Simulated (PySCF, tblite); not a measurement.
# C₃H₉GeOP: geometry, infrared bands and NMR shifts

What infrared bands and NMR shifts should C₃H₉GeOP (`CC[C](=O)[GeH2][PH2]`) show?

Computed with tblite 0.8.0 and PySCF 2.14.0, with density-fitted response routines of our own, on a single molecule in the gas phase. Atoms count from 0, in the outputs and in this text.

## (1) The starting structure

15 atoms, charge 0, multiplicity 1; geometry from: force field or distance geometry start.

Bonds of the start (Å): C0–C1 1.54, C1–C2 1.49, C2–O3 1.22, C2–Ge4 1.93, Ge4–P5 2.28, C0–H6 1.11, C0–H7 1.11, C0–H8 1.11, C1–H9 1.10, C1–H10 1.11, Ge4–H11 1.55, Ge4–H12 1.55, P5–H13 1.45, P5–H14 1.45.

## (2) Geometry optimisation with GFN2-xTB

What the job is given:

```
{"job": {"kind": "relax", "xc": "GFN2-xTB", "basis": "xTB"}, "charge": 0, "multiplicity": 1}
C      2.006500    -0.685200    -0.109100
C      1.144900     0.354000    -0.853800
C     -0.292400    -0.034900    -0.808800
O     -0.690600    -1.011400    -1.424400
Ge    -1.570800     1.029600     0.176600
P     -2.503700    -0.249200     1.814700
H      1.671800    -0.760200     0.947100
H      3.069600    -0.365900    -0.124800
H      1.914600    -1.679500    -0.595600
H      1.483100     0.424400    -1.895500
H      1.291200     1.339400    -0.366500
H     -2.682600     1.527500    -0.789500
H     -0.858100     2.248500     0.820200
H     -2.766900    -1.365500     0.925700
H     -1.221100    -0.763700     2.261800
```

Run with:

```
> OMP_NUM_THREADS=1 python probes_run.py task.json out
```

One launch serves the whole session: the jobs run in the order shown.

The log of the run:

```text
step      E/eV     max force
  0    -530.33906    1.916
  1    -530.44045    1.540
  2    -530.50224    0.505
  3    -530.51327    0.340
  4    -530.52710    0.346
  5    -530.53913    0.382
  6    -530.54447    0.232
  7    -530.54711    0.184
  8    -530.54915    0.168
  9    -530.55094    0.163
 10    -530.55211    0.092
 11    -530.55297    0.117
 12    -530.55388    0.131
 13    -530.55494    0.140
 14    -530.55592    0.107
 15    -530.55665    0.057
 16    -530.55720    0.061
 17    -530.55780    0.084
 18    -530.55852    0.088
 19    -530.55938    0.076
 20    -530.56030    0.099
 21    -530.56116    0.096
 22    -530.56190    0.080
 23    -530.56254    0.099
 24    -530.56310    0.082
 25    -530.56367    0.087
 26    -530.56432    0.075
 27    -530.56515    0.085
 28    -530.56612    0.106
 29    -530.56701    0.096
 30    -530.56762    0.091
 31    -530.56805    0.057
 32    -530.56844    0.057
 33    -530.56889    0.059
 34    -530.56939    0.077
 35    -530.56987    0.072
 36    -530.57028    0.052
 37    -530.57062    0.047
 38    -530.57089    0.048
 39    -530.57112    0.042
 40    -530.57130    0.033
 41    -530.57144    0.031
 42    -530.57158    0.032
 43    -530.57177    0.032
 44    -530.57199    0.041
 45    -530.57220    0.042
 46    -530.57240    0.041
 47    -530.57264    0.041
 48    -530.57299    0.055
 49    -530.57347    0.068
 50    -530.57398    0.062
 51    -530.57442    0.057
 52    -530.57481    0.070
 53    -530.57524    0.118
 54    -530.57577    0.075
 55    -530.57641    0.053
 56    -530.57685    0.048
 57    -530.57728    0.055
 58    -530.57802    0.096
 59    -530.57897    0.119
 60    -530.58017    0.100
 61    -530.58154    0.114
 62    -530.58322    0.123
 63    -530.58487    0.237
 64    -530.58681    0.187
 65    -530.58910    0.132
 66    -530.59217    0.101
 67    -530.59332    0.095
 68    -530.59546    0.136
 69    -530.59700    0.135
 70    -530.59830    0.155
 71    -530.59952    0.090
 72    -530.60062    0.101
 73    -530.60119    0.079
 74    -530.60161    0.051
 75    -530.60204    0.046
 76    -530.60254    0.064
 77    -530.60313    0.072
 78    -530.60384    0.071
 79    -530.60477    0.084
 80    -530.60593    0.128
 81    -530.60727    0.127
 82    -530.60899    0.129
 83    -530.61125    0.100
 84    -530.61287    0.116
 85    -530.61464    0.104
 86    -530.61581    0.074
 87    -530.61659    0.062
 88    -530.61716    0.077
 89    -530.61768    0.105
 90    -530.61832    0.082
 91    -530.61929    0.101
 92    -530.62042    0.108
 93    -530.62139    0.086
 94    -530.62224    0.057
 95    -530.62285    0.082
 96    -530.62356    0.102
 97    -530.62465    0.150
 98    -530.62624    0.164
 99    -530.62766    0.150
100    -530.62856    0.087
101    -530.62916    0.075
102    -530.62961    0.052
103    -530.63002    0.090
104    -530.63022    0.037
105    -530.63031    0.026
106    -530.63038    0.021
107    -530.63050    0.034
108    -530.63074    0.041
109    -530.63102    0.048
110    -530.63122    0.039
111    -530.63136    0.024
112    -530.63144    0.022
113    -530.63147    0.022
114    -530.63151    0.024
115    -530.63155    0.021
116    -530.63158    0.020
117    -530.63161    0.020
118    -530.63165    0.019
119    -530.63169    0.016
120    -530.63176    0.020
121    -530.63183    0.022
122    -530.63189    0.020
123    -530.63193    0.014
124    -530.63197    0.015
125    -530.63201    0.017
126    -530.63205    0.015
127    -530.63209    0.015
128    -530.63213    0.012
129    -530.63217    0.010
130    -530.63219    0.009
```

Along the way: (not every step is listed)

```csv
step,energy from step 0 (eV),largest force (eV/Å)
0,0.0000,1.9162
1,-0.1014,1.5399
2,-0.1632,0.5052
3,-0.1742,0.3400
4,-0.1880,0.3458
5,-0.2001,0.3824
6,-0.2054,0.2318
7,-0.2080,0.1839
8,-0.2101,0.1676
19,-0.2203,0.0760
30,-0.2286,0.0914
41,-0.2324,0.0314
52,-0.2357,0.0696
63,-0.2458,0.2373
74,-0.2626,0.0513
85,-0.2756,0.1040
96,-0.2845,0.1018
107,-0.2914,0.0336
118,-0.2926,0.0189
125,-0.2930,0.0169
126,-0.2930,0.0154
127,-0.2930,0.0147
128,-0.2931,0.0115
129,-0.2931,0.0098
130,-0.2931,0.0091
```

Distances of close pairs at the start and the end, largest changes first:

```csv
bond,before (Å),after (Å),change (Å)
C2–Ge4,1.934,2.030,+0.096
P5–H13,1.451,1.389,-0.063
P5–H14,1.452,1.390,-0.062
Ge4–H11,1.555,1.510,-0.044
Ge4–H12,1.552,1.523,-0.029
C0–H7,1.110,1.087,-0.023
Ge4–P5,2.278,2.301,+0.023
C0–H8,1.111,1.089,-0.022
```

The next job starts from the end point, and lists it.

## (3) Harmonic vibrations with GFN2-xTB

What the job is given:

```
{"job": {"kind": "ir", "xc": "GFN2-xTB", "basis": "xTB"}, "charge": 0, "multiplicity": 1}
C      1.719601    -0.421701     0.173383
C      1.210761     0.211096    -1.116857
C     -0.283292     0.101394    -1.200121
O     -0.869556    -0.429385    -2.104407
Ge    -1.391797     0.890766     0.306075
P     -2.280615    -0.562751     1.852584
H      1.282403     0.074859     1.040748
H      2.800905    -0.330571     0.236670
H      1.460232    -1.478448     0.205533
H      1.663129    -0.265474    -1.989347
H      1.456585     1.276464    -1.124447
H     -2.546343     1.592084    -0.369630
H     -0.634231     2.001533     1.020975
H     -2.542660    -1.522607     0.884070
H     -1.049536    -1.129269     2.162860
```

The log of the run:

```text
mode    cm-1     km/mol
  1      36.2      2.08
  2      64.0      1.93
  3      74.6      3.29
  4      92.8     13.99
  5     163.8      0.50
  6     207.1      0.20
  7     272.7     18.19
  8     299.6      1.18
  9     363.9     30.96
 10     370.6     11.85
 11     508.2     29.89
 12     530.1    120.02
 13     583.0     22.26
 14     629.1    131.20
 15     741.7     68.60
 16     751.4    111.35
 17     820.6     31.32
 18     838.4    197.81
 19     934.5     40.52
 20    1034.3      5.94
 21    1075.4     10.40
 22    1118.8     10.02
 23    1126.0     65.00
 24    1213.1      6.33
 25    1290.5      1.69
 26    1402.0      2.26
 27    1444.0      6.29
 28    1485.0      6.16
 29    1495.2      6.50
 30    1744.0    380.24
 31    1823.2    283.32
 32    1946.5    459.05
 33    2254.7    131.21
 34    2320.0    138.78
 35    2954.7     11.38
 36    2976.6      7.88
 37    2992.9     70.60
 38    3026.6     23.46
 39    3043.4     24.01
```

Which atoms move in the most intense modes:

```csv
cm⁻¹,km/mol,atoms
530,120.0,"H12 31 %, C2 22 %, O3 18 %"
629,131.2,"H11 35 %, C2 26 %, H14 17 %"
838,197.8,"H12 39 %, H11 37 %"
1744,380.2,"C2 58 %, O3 39 %"
1823,283.3,"H12 87 %, H11 11 %"
1946,459.1,"H11 87 %, H12 11 %"
2255,131.2,"H14 64 %, H13 33 %"
2320,138.8,"H13 64 %, H14 33 %"
```

## (4) Shielding tensors: PBE0/pcSseg-1

Same as in step 3 but for these lines:

```diff
@@ -1,2 +1,2 @@
-{"job": {"kind": "ir", "xc": "GFN2-xTB", "basis": "xTB"}, "charge": 0, "multiplicity": 1}
+{"job": {"kind": "nmr", "xc": "PBE0", "basis": "pcSseg-1"}, "charge": 0, "multiplicity": 1}
 C      1.719601    -0.421701     0.173383
```

Method: GIAO PBE0/pcSseg-1 NMR shielding, non-relativistic, gas phase.

The log of the run:

```text
coarse grid: 56800 points
cycle   1  E = -2612.2737510795  dE = -1.268e-01  |g| = 1.122e+00  |ddm| = 3.509e+00
cycle   2  E = -2611.7352369159  dE =  5.385e-01  |g| = 1.962e+00  |ddm| = 2.322e+00
cycle   3  E = -2612.3965196050  dE = -6.613e-01  |g| = 4.202e-01  |ddm| = 2.017e+00
cycle   4  E = -2612.4274766247  dE = -3.096e-02  |g| = 9.582e-02  |ddm| = 3.268e-01
cycle   5  E = -2612.4286698688  dE = -1.193e-03  |g| = 2.093e-02  |ddm| = 8.989e-02
cycle   6  E = -2612.4287776635  dE = -1.078e-04  |g| = 6.489e-03  |ddm| = 3.359e-02
cycle   7  E = -2612.4287877287  dE = -1.007e-05  |g| = 1.764e-03  |ddm| = 6.527e-03
cycle   8  E = -2612.4287884445  dE = -7.158e-07  |g| = 5.319e-04  |ddm| = 2.692e-03
final grid: 118144 points
cycle   9  E = -2612.4288135009  dE =  5.000e-08  |g| = 9.192e-04  |ddm| = 2.079e-03
cycle  10  E = -2612.4288129924  dE =  5.085e-07  |g| = 1.877e-03  |ddm| = 1.850e-03
cycle  11  E = -2612.4288136741  dE = -6.816e-07  |g| = 1.494e-04  |ddm| = 1.217e-03
cycle  12  E = -2612.4288136795  dE = -5.393e-09  |g| = 1.420e-05  |ddm| = 1.818e-04
cycle  13  E = -2612.4288136795  dE = -4.138e-11  |g| = 4.202e-06  |ddm| = 2.218e-05
converged SCF energy = -2612.4288136795

GIAO shielding tensors (ppm)
atom      isotropic    diamagn.    paramagn.     s11        s22        s33       span
  0 C      175.531     250.139     -74.608    172.554    173.794    180.245      7.691
  1 C      137.309     250.897    -113.588    109.712    124.679    177.536     67.824
  2 C      -52.947     253.080    -306.027   -121.622   -109.822     72.602    194.223
  3 O     -458.246     401.348    -859.594  -1204.250   -465.156    294.669   1498.919
  4 Ge    1565.697    2758.051   -1192.355   1522.067   1556.954   1618.069     96.001
  5 P      618.525     966.413    -347.889    569.911    612.678    672.985    103.073
  6 H       30.057      31.991      -1.934     25.844     29.575     34.751      8.907
  7 H       30.278      29.006       1.272     26.113     27.246     37.476     11.363
  8 H       30.796      31.259      -0.463     27.503     28.421     36.465      8.961
  9 H       29.275      30.213      -0.937     25.457     28.078     34.291      8.834
 10 H       29.133      30.733      -1.600     26.092     28.217     33.089      6.997
 11 H       27.856      29.578      -1.722     21.606     22.569     39.393     17.786
 12 H       27.021      29.945      -2.924     20.659     23.113     37.292     16.632
 13 H       30.220      30.091       0.129     24.771     27.476     38.414     13.643
 14 H       30.446      30.455      -0.009     24.349     28.568     38.420     14.071
```

Wall time 39 s (1 thread of Arm Neoverse V1, shared host); peak memory 0.75 GiB.

Shifts follow as δ = σ(reference) − σ, with reference shieldings (ppm) from runs at the same level and on the same kind of geometry: 1H TMS 31.72, 13C TMS 186.9, 17O H2O 336.1, 31P H3PO4 318.4, 73Ge GeMe4 1331. The references are single molecules in the gas phase, so shifts against H2O, NH3, PH3, H3PO4 or CFCl3 are not on the usual liquid scales and can be off by tens of ppm. Atoms listed in one row are averaged.

```csv
atoms,environment,σ (ppm),δ (ppm)
C2,carbonyl carbon,-52.9,239.9
C1,sp3 CH2 α to a carbonyl,137.3,49.6
C0,methyl carbon,175.5,11.4
"H11, H12","hydrogen on a germanium bonded to C, P",27.44,4.28
"H9, H10",hydrogen on an sp3 CH2 α to a carbonyl,29.20,2.51
"H13, H14",hydrogen on a phosphorus bonded to Ge,30.33,1.38
"H6, H7, H8",hydrogen on a methyl carbon,30.38,1.34
O3,carbonyl oxygen,-458.2,794.3
Ge4,"germanium bonded to C, P, 2 H",1566,-235
P5,"phosphorus bonded to Ge, 2 H",618.5,-300.1
```

The run also stored atomic charges by several schemes (e):

```csv
atoms,Mulliken,IAO,Hirshfeld,ESP fit
C0,-0.31,-0.41,-0.11,-0.32
C1,-0.22,-0.30,-0.08,0.17
C2,0.00,0.20,0.10,0.23
O3,-0.33,-0.37,-0.22,-0.41
Ge4,0.08,0.35,0.25,0.31
P5,-0.05,-0.05,0.00,-0.31
```

Mayer bond orders: C0–C1 1.04, C1–C2 0.96, C2–O3 1.95, C2–Ge4 0.77, Ge4–P5 1.05.

Orbitals, density, ELF and potential are computed afterwards from the orbital file.

Frontier orbitals at PBE0/pcSseg-1, with the share of their density that lies nearest to each atom:

```csv
orbital,energy (eV),lies on
HOMO,-6.71,O3 40 %; C2 14 %; P5 13 %
LUMO,-1.23,C2 39 %; O3 26 %; P5 8 %
```

ELF in a plane through or near 5 of the atoms.

Values, 10 rows by 14 columns:
```
0.00 0.00 0.00 0.00 0.00 0.00 0.00 0.00 0.00 0.00 0.00 0.00 0.00 0.00
0.00 0.00 0.00 0.00 0.00 0.00 0.00 0.00 0.00 0.03 0.01 0.01 0.00 0.00
0.00 0.00 0.00 0.07 0.07 0.03 0.03 0.00 0.50 0.91 0.25 0.39 0.32 0.01
0.00 0.00 0.29 0.99 0.97 0.54 0.94 0.22 0.32 0.88 0.68 0.95 0.94 0.47
0.00 0.00 0.05 0.82 0.80 0.49 0.86 0.06 0.28 0.65 0.45 0.90 0.94 0.50
0.00 0.00 0.00 0.02 0.39 0.61 0.07 0.29 0.30 0.30 0.65 0.56 0.38 0.05
0.00 0.00 0.00 0.10 0.96 0.97 0.14 0.53 0.24 0.24 0.76 0.12 0.00 0.00
0.00 0.00 0.00 0.02 0.50 0.37 0.04 0.12 0.37 0.99 1.00 0.87 0.00 0.00
0.00 0.00 0.00 0.00 0.00 0.00 0.00 0.00 0.08 0.86 0.93 0.13 0.00 0.00
0.00 0.00 0.00 0.00 0.00 0.00 0.00 0.00 0.00 0.00 0.00 0.00 0.00 0.00
```
The map spans 10.8 Å across and 9.2 Å up, centred on the molecule. Atoms in the plane (x, y in Å): Ge4 (1.4, -0.7), H6 (-0.8, 1.2), H7 (-2.5, 1.3), H10 (-1.8, -1.1), H11 (2.2, -2.0).

On the surface of density 0.002 e/bohr³ the electrostatic potential runs from -1.46 V near O3 to 1.03 V near H10.

## (5) Outcome

```
                                                              quantity                       value
                             strongest single infrared mode (GFN2-xTB)       1946 cm⁻¹, 459 km/mol
                                          zero-point energy (GFN2-xTB)               65.8 kcal/mol
                                13C shifts against TMS (PBE0/pcSseg-1)       239.9, 49.6, 11.4 ppm
1H shifts against TMS (PBE0/pcSseg-1, means over atoms taken as alike)  4.28, 2.51, 1.38, 1.34 ppm
                                17O shifts against H2O (PBE0/pcSseg-1)                   794.3 ppm
                             73Ge shifts against GeMe4 (PBE0/pcSseg-1)                    -235 ppm
                              31P shifts against H3PO4 (PBE0/pcSseg-1)                  -300.1 ppm
                                 surface potential, least and greatest          -1.46 V and 1.03 V
```

What this shows: The optimisation took 130 steps and gained 0.293 eV; among the close pairs (by a distance rule), C2–Ge4 changed most, from 1.934 to 2.030 Å. All 39 modes are real, so the xTB geometry is a minimum. The strongest single mode, at 1946 cm⁻¹, moves mainly H11. Unscaled tight-binding wavenumbers are off by several per cent, some by more. Its intensities can rank the bands wrongly. At PBE0/pcSseg-1: Shielding is most anisotropic at O3 (span 1499 ppm, paramagnetic term -860 ppm). At PBE0/pcSseg-1, counted by nearest atom on the grid, the HOMO lies on O3 40 %; C2 14 %, the LUMO on C2 39 %; O3 26 %. Spin-orbit coupling is left out, which matters for shieldings and couplings at and beside the heavy atoms.
